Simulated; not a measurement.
**C3H6OSi: comparison of dispersion corrections**

Wanted for C3H6OSi: a comparison of dispersion corrections. SMILES: [SiH3]CC1=CO1.

Computed with the Python package of the program. The levels of theory stand in the script.

## Step 1: The system

Bond lengths: Si1–C2 1.796 Å, C2–C3 1.443 Å, C3–C4 1.281 Å, C3–O5 1.406 Å, C4–O5 1.282 Å, Si1–H6 1.480 Å, Si1–H7 1.514 Å, Si1–H8 1.534 Å, C2–H9 1.115 Å, C2–H10 1.117 Å, C4–H11 1.065 Å. Angles (14 of 19 angles, heavy atoms first): Si1–C2–C3 113.8°, C2–C3–C4 173.4°, C2–C3–O5 129.6°, C4–C3–O5 56.8°, C3–C4–O5 66.5°, C3–O5–C4 56.7°, Si1–C2–H9 108.7°, Si1–C2–H10 107.9°, C3–C2–H9 111.7°, C3–C2–H10 110.4°, C2–Si1–H6 114.5°, C2–Si1–H7 111.3°, C2–Si1–H8 111.1°, C3–C4–H11 149.3°.

The script holds or builds the structure itself.

## Step 2: The script

The input, disp.py:

```python
"""Dispersion corrections for C3H6OSi."""

import dft

BASIS = "def2-SVP"

GEOMETRY = """
Si   -1.15610    0.96140    0.53630
C     0.48490    0.23540    0.60110
C     0.73700   -0.72890   -0.44290
C     0.84290   -1.52910   -1.43760
O     1.89040   -1.49030   -0.69990
H    -2.26260   -0.01430    0.65140
H    -1.34870    1.98460    1.63570
H    -1.36290    1.74220   -0.76830
H     1.23910    1.05600    0.59540
H     0.61130   -0.23610    1.60530
H     0.39000   -2.03780   -2.25580
"""


def main() -> None:
    molecule = dft.Crystal.molecule()
    for line in GEOMETRY.strip().splitlines():
        symbol, *xyz = line.split()
        molecule = molecule.atom(symbol, [float(v) for v in xyz])

    calc = molecule.calculation().basis(gaussian=BASIS)
    for name in ["pbe", "pbe0"]:
        for correction in ("d3bj", "d4"):
            summary = calc.functional(name, dispersion=correction).run(threads=1).report
            print(f"{name:8s} {correction:5s} total {summary['free_energy_ev']:.5f} eV, of which dispersion {1000 * summary['dispersion']['energy']['ev']:.2f} meV")


if __name__ == "__main__":
    main()
```

## Step 3: The input behind the calls

The engine receives this input (first run):

```yaml
crystal:
  periodic: [false, false, false]
  atoms:
    - { symbol: Si, position_ang: [-1.1561, 0.9614, 0.5363] }
    - { symbol: C, position_ang: [0.4849, 0.2354, 0.6011] }
    - { symbol: C, position_ang: [0.737, -0.7289, -0.4429] }
    - { symbol: C, position_ang: [0.8429, -1.5291, -1.4376] }
    - { symbol: O, position_ang: [1.8904, -1.4903, -0.6999] }
    - { symbol: H, position_ang: [-2.2626, -0.0143, 0.6514] }
    - { symbol: H, position_ang: [-1.3487, 1.9846, 1.6357] }
    - { symbol: H, position_ang: [-1.3629, 1.7422, -0.7683] }
    - { symbol: H, position_ang: [1.2391, 1.056, 0.5954] }
    - { symbol: H, position_ang: [0.6113, -0.2361, 1.6053] }
    - { symbol: H, position_ang: [0.39, -2.0378, -2.2558] }
basis:
  gaussian:
    orbitals: def2-SVP
hamiltonian:
  xc: pbe
  dispersion: d3bj
```

## Step 4: Launch

Command:

```console
$ python disp.py
```

Standard output:

```text
pbe      d3bj  total -13111.49748 eV, of which dispersion -223.19 meV
pbe      d4    total -13111.49334 eV, of which dispersion -219.05 meV
pbe0     d3bj  total -13112.64697 eV, of which dispersion -195.02 meV
pbe0     d4    total -13112.63693 eV, of which dispersion -184.98 meV
```

Wall time 9.4 s (1 thread of Intel Xeon Platinum 8375C at 2.90GHz (Ice Lake), shared host); peak memory 0.25 GiB.

## Step 5: Inputs of later runs

The engine's inputs for the other runs:

Run 2, against run 1:

```diff
@@ -20 +20 @@
-  dispersion: d3bj
+  dispersion: d4
```

Run 3, against run 1:

```diff
@@ -19 +19 @@
-  xc: pbe
+  xc: pbe0
```

Run 4, against run 1:

```diff
@@ -19,2 +19,2 @@
-  xc: pbe
-  dispersion: d3bj
+  xc: pbe0
+  dispersion: d4
```

Lines on the test bed's own set-up are left out of the output.

## Step 6: Run by run

One row for each of the 4 runs:

```tsv
run	functional	dispersion	energy (eV)	SCF cycles	CPU time (s)
1	pbe	d3bj	-13111.4975	19	2.1
2	pbe	d4	-13111.4933	19	2.1
3	pbe0	d3bj	-13112.6470	17	2.2
4	pbe0	d4	-13112.6369	17	2.1
```

Totals hang on method, basis and potentials, so only like runs compare.

## Step 7: What came out

```
         quantity                   value
dispersion energy  -223.19 to -184.98 meV
    runs compared                       4
```

What this shows: The dispersion term depends on the functional it is damped for, so it isn't a property of the molecule alone. All 4 runs converged, in 17 to 19 cycles. The geometry is a force-field or estimated start, not a minimum of this method, and the basis set is short of its limit. D4 holds the three-body term, and d3bj doesn't.
